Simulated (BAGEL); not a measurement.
**GeHBr (SMILES [GeH][Br]) at FCI/STO-3G (density fitting with qzvpp-jkfit)**

Aim: the vertical singlet–triplet gap of GeHBr at FCI/STO-3G (density fitting with qzvpp-jkfit), from 2 runs. 

Program for the calculation: BAGEL 1.2.2.

## 1. The structure to begin with

GeHBr has 3 atoms, charge 0, and is taken as a singlet. SMILES: `[GeH][Br]`. The shape is that of a PBE0-D4/def2-TZVP optimisation.

Bond lengths: Ge1–Br2 2.339 Å, Ge1–H3 1.598 Å. Angles: Br2–Ge1–H3 93.3°.

## 2. The energy at FCI/STO-3G (density fitting with qzvpp-jkfit)

input.json reads:

```json
{ "bagel": [

{
  "title": "molecule",
  "basis": "sto-3g",
  "df_basis": "qzvpp-jkfit",
  "angstrom": true,
  "geometry": [
    { "atom": "Ge", "xyz": [    0.359400,   -0.859900,    0.094000 ] },
    { "atom": "Br", "xyz": [    0.673600,    1.417200,    0.525900 ] },
    { "atom": "H", "xyz": [   -1.044000,   -0.622200,   -0.633200 ] }
  ]
},
{
  "title": "hf"
},
{
  "title": "fci",
  "nstate": 1,
  "ncore": 18
}

]}
```

Launch:

```
$ BAGEL_NUM_THREADS=1 BAGEL input.json > input.out
```

Standard output:

```text
* using 1 threads per process

  ===============================================================
  ===============================================================

  *** Geometry ***

  { "atom" : "Ge", "xyz" : [      0.679168,     -1.624975,      0.177634 ] },
  { "atom" : "Br", "xyz" : [      1.272920,      2.678120,      0.993807 ] },
  { "atom" : "H", "xyz" : [     -1.972874,     -1.175788,     -1.196575 ] },

  Number of auxiliary basis functions:      550

  Since a DF basis is specified, we compute 2- and 3-index integrals:
    o Being stored without compression. Storage requirement is 0.006 GB

  Number of basis functions:       37
  Number of electrons      :       68

    * METHOD: MOLECULE                             0.61

  *** RHF ***

  === Nuclear Repulsion ===
   270.3653676676

      * DIIS with orbital gradients will be used.

  === RHF iteration (sto-3g) ===
      0      -4596.96068431          0.00550813           0.08
      1      -4596.99016907          0.00089106           0.08
      2      -4596.99086718          0.00031796           0.10
      3      -4596.99100401          0.00005973           0.10
      4      -4596.99100882          0.00001472           0.08
      5      -4596.99100913          0.00000327           0.09
      6      -4596.99100914          0.00000110           0.08
      7      -4596.99100915          0.00000034           0.08
      8      -4596.99100915          0.00000010           0.08
      9      -4596.99100915          0.00000002           0.10
     10      -4596.99100915          0.00000001           0.09
    * SCF iteration converged.

    * Permanent dipole moment:
           (    0.256848,     0.779503,     0.228127) a.u.

    * METHOD: HF                                   1.32

  ---------------------------
        FCI calculation
  ---------------------------

  Performs exactly the same way as Knowles & Handy 1984 CPL

  o alpha-beta strings
      length:          1938
  o size of the space
      determinant space:  938961
      spin-adapted space: 276165

  o single displacement lists (alpha)
      length:         62016
  o single displacement lists (beta)
      length:         62016

     guess   0:   closed 1111111111111111...  open ...................

  === FCI iteration ===

      0  0     -4596.99100915     2.34e-04     10.86
      1  0     -4597.03767696     9.59e-05     11.52
      2  0     -4597.04295743     4.37e-05     10.04
      3  0     -4597.04407288     1.70e-05      9.66
      4  0     -4597.04422771     8.53e-06      9.87
      5  0     -4597.04426462     4.08e-06      9.36
      6  0     -4597.04427379     1.79e-06      9.43
      7  0     -4597.04427524     7.09e-07      9.36
      8  0     -4597.04427547     2.41e-07      9.53
      9  0     -4597.04427549     9.25e-08      9.75
     10  0     -4597.04427549     3.54e-08      9.92
     11  0     -4597.04427550     1.39e-08      9.10
     12  0     -4597.04427550     5.28e-09      8.90
     13  0     -4597.04427550     2.13e-09      9.39
     14  0     -4597.04427550     7.63e-10      9.24
     15  0     -4597.04427550     2.73e-10      8.66
     16  0     -4597.04427550     1.08e-10     10.92
     17  0 *   -4597.04427550     3.96e-11      8.21

     * ci vector, state   0, <S^2> = 0.0000
       2222222222222222...    -0.9658130039
       222222222222222.2..     0.0816482627
       222222222222222..2.     0.0547933177
       22222222222.22222..     0.0501906330

    * METHOD: FCI                                177.70

  ===============================================================
```

Run time: 3 min. Hardware: 1 thread of Intel Xeon at 2.50GHz (Skylake/Cascade Lake), shared host; peak memory 3 GiB.

## 3. The triplet

input.json reads:

```json
{ "bagel" : [

{
  "title" : "molecule",
  "basis" : "sto-3g",
  "df_basis" : "qzvpp-jkfit",
  "angstrom" : true,
  "geometry" : [
    { "atom" : "Ge", "xyz" : [       0.359400,      -0.859900,       0.094000 ] },
    { "atom" : "Br", "xyz" : [       0.673600,       1.417200,       0.525900 ] },
    { "atom" : "H", "xyz" : [      -1.044000,      -0.622200,      -0.633200 ] }
  ]
},

{
  "title" : "hf"
},

{
  "title" : "fci",
  "nstate" : 1,
  "ncore" : 18,
  "nspin" : 2
}

]}
```

Launch:

```
$ BAGEL_NUM_THREADS=1 BAGEL input.json > input.out
```

Standard output:

```text
* using 1 threads per process

  ===============================================================
  ===============================================================

  *** Geometry ***

  { "atom" : "Ge", "xyz" : [      0.679168,     -1.624975,      0.177634 ] },
  { "atom" : "Br", "xyz" : [      1.272920,      2.678120,      0.993807 ] },
  { "atom" : "H", "xyz" : [     -1.972874,     -1.175788,     -1.196575 ] },

  Number of auxiliary basis functions:      550

  Since a DF basis is specified, we compute 2- and 3-index integrals:
    o Being stored without compression. Storage requirement is 0.006 GB

  Number of basis functions:       37
  Number of electrons      :       68

    * METHOD: MOLECULE                             0.54

  *** RHF ***

  === Nuclear Repulsion ===
   270.3653676676

      * DIIS with orbital gradients will be used.

  === RHF iteration (sto-3g) ===
      0      -4596.96068431          0.00550813           0.10
      1      -4596.99016907          0.00089106           0.09
      2      -4596.99086718          0.00031796           0.09
      3      -4596.99100401          0.00005973           0.09
      4      -4596.99100882          0.00001472           0.09
      5      -4596.99100913          0.00000327           0.08
      6      -4596.99100914          0.00000110           0.09
      7      -4596.99100915          0.00000034           0.09
      8      -4596.99100915          0.00000010           0.10
      9      -4596.99100915          0.00000002           0.10
     10      -4596.99100915          0.00000001           0.10
    * SCF iteration converged.

    * Permanent dipole moment:
           (    0.256848,     0.779503,     0.228127) a.u.

    * METHOD: HF                                   1.39

  ---------------------------
        FCI calculation
  ---------------------------

  Performs exactly the same way as Knowles & Handy 1984 CPL

  o alpha-beta strings
      length:          4047
  o size of the space
      determinant space:  662796
      spin-adapted space: 441864

  o single displacement lists (alpha)
      length:          8721
  o single displacement lists (beta)
      length:        290700

     guess   0:   closed 111111111111111....  open ...............11..

  === FCI iteration ===

      0  0     -4596.91654378     3.02e-04      7.04
      1  0     -4596.96812630     1.66e-04      5.25
      2  0     -4596.98189950     7.25e-05      6.24
      3  0     -4596.98399708     3.14e-05      5.27
      4  0     -4596.98440918     1.51e-05      6.93
      5  0     -4596.98450917     7.43e-06      5.90
      6  0     -4596.98452981     3.52e-06      7.99
      7  0     -4596.98453493     1.69e-06      6.79
      8  0     -4596.98453605     7.80e-07      6.40
      9  0     -4596.98453628     3.63e-07      6.32
     10  0     -4596.98453632     1.52e-07      7.44
     11  0     -4596.98453633     6.15e-08      6.46
     12  0     -4596.98453633     2.49e-08      6.41
     13  0     -4596.98453633     9.39e-09      6.67
     14  0     -4596.98453633     3.99e-09      6.90
     15  0     -4596.98453633     1.71e-09      7.13
     16  0     -4596.98453633     6.84e-10      7.28
     17  0     -4596.98453633     2.81e-10      6.22
     18  0     -4596.98453633     1.08e-10      6.32
     19  0 *   -4596.98453633     4.34e-11      4.99

     * ci vector, state   0, <S^2> = 2.0000
       ..    -0.9320685622
       ..     0.2074058961
       ..     0.1731845036
       ..     0.0878875724

    * METHOD: FCI                                132.38

  ===============================================================
```

Wall time 2.2 min (1 thread of Intel Xeon at 2.50GHz (Skylake/Cascade Lake), shared host); peak memory 2.2 GiB.

## 4. Summary of results

Level: FCI/STO-3G (density fitting with qzvpp-jkfit), 18 core orbitals frozen.

| quantity | value |
| --- | --- |
| singlet: total energy | -4597.04428 Eh |
| triplet: total energy | -4596.98454 Eh |
| vertical energy of the triplet above the singlet | 1.626 eV |

**Reading.** At this shape the triplet lies 1.63 eV (37 kcal/mol) above the singlet. In a minimal basis such a difference can be off by several eV, whatever the method.
